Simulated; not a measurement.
# CsIn: one candidate structure

Aim: relax CsIn from this start, GeS type (Pnma, No. 62), and see where it ends.

Computed with an electronic-structure code (DFT PBE, scalar-relativistic, plane waves, PAW, unless a step's input says otherwise).

## Step 1: Starting point

Symmetry: Pnma, No. 62, orthorhombic system. The conventional cell has a = 12.627 Å, b = 4.415 Å, c = 5.201 Å, α = 90.00°, β = 90.00°, γ = 90.00°. Cs (site symmetry m) has 3 In at 2.97 to 3.02 Å as nearest neighbours. In (site symmetry m) has 3 Cs at 2.97 to 3.02 Å as nearest neighbours.

As a file:

```cif
data_structure
_symmetry_space_group_name_H-M 'P 1'
_symmetry_Int_Tables_number 1
_cell_length_a 12.6273
_cell_length_b 4.4147
_cell_length_c 5.2009
_cell_angle_alpha 90.000
_cell_angle_beta 90.000
_cell_angle_gamma 90.000
_cell_volume 289.93
loop_
_atom_site_label
_atom_site_type_symbol
_atom_site_fract_x
_atom_site_fract_y
_atom_site_fract_z
_atom_site_occupancy
Cs1 Cs 0.12100 0.25000 0.10600 1
Cs2 Cs 0.87900 0.75000 0.89400 1
Cs3 Cs 0.37900 0.75000 0.60600 1
Cs4 Cs 0.62100 0.25000 0.39400 1
In1 In 0.85200 0.25000 0.50300 1
In2 In 0.14800 0.75000 0.49700 1
In3 In 0.64800 0.75000 0.00300 1
In4 In 0.35200 0.25000 0.99700 1
```

## Step 2: A first look at the start

File input.yaml:

```yaml
crystal:
  lattice:
    - [12.627267389, 0.0, 0.0]
    - [0.0, 4.4147055527, 0.0]
    - [0.0, 0.0, 5.2008859935]
  atoms:
    - { symbol: Cs, position: [0.121, 0.25, 0.106] }
    - { symbol: Cs, position: [0.879, 0.75, 0.894] }
    - { symbol: Cs, position: [0.379, 0.75, 0.606] }
    - { symbol: Cs, position: [0.621, 0.25, 0.394] }
    - { symbol: In, position: [0.852, 0.25, 0.503] }
    - { symbol: In, position: [0.148, 0.75, 0.497] }
    - { symbol: In, position: [0.648, 0.75, 0.003] }
    - { symbol: In, position: [0.352, 0.25, 0.997] }
basis:
  ecutwfc: 420
kpoints:
  mp_grid: { grid: [2, 4, 4] }
hamiltonian:
  xc: pbe
scf:
  occupations: { method: gaussian, width: 0.1 }
  lower_state_search: "off"
output:
  forces: true
  stress: true
  eigenvalues: true
```

The run is started by

```
$ dft run input.yaml --threads 1 --pin off --max-ram 2560MiB --backend cpu --events-out ev --progress --plain --runs-dir out
```

Log (excerpt; [...] marks lines left out):

```text
[...]
SCF converged after 8 iterations
Free energy (F): -45066.162494 eV
[...]
E sigma→0 (E₀):  -45066.145775 eV
Entropy (-TS):   -0.033438 eV (-4.180 meV/atom)
Fermi energy:    8.443149 eV
[...]
--- Forces (eV/Å), atoms counted from 1 ---
  atom   1  Cs    -2.21965073     0.00000000    -1.53173454
  atom   2  Cs     2.21965073    -0.00000000     1.53173454
  atom   3  Cs     2.21965073     0.00000000    -1.53173454
  atom   4  Cs    -2.21965073    -0.00000000     1.53173454
  atom   5  In     1.13112602     0.00000000    -1.51460522
  atom   6  In    -1.13112602    -0.00000000     1.51460522
  atom   7  In    -1.13112602     0.00000000    -1.51460522
  atom   8  In     1.13112602    -0.00000000     1.51460522
[...]
--- Stress (GPa, compression-positive) ---
       11.537501      -0.000000      -0.000000
       -0.000000      10.569313      -0.000000
       -0.000000      -0.000000      11.391440
  P = ⅓ Tr σ = 11.1661 GPa (111.661 kbar)
--- Band table (eV; the first three rows and the last of 18) ---
[...]
```

Wall time 11 s (1 thread of Intel Xeon 6975P-C (Granite Rapids), shared host); peak memory 0.63 GiB.

The probe gives pressure 11.2 GPa, largest force 2.70 eV/Å, gap on this mesh none (metal). With stress or forces this large, a rough relaxation on a coarse mesh goes ahead of the careful one.

[end of part 1 of 3]
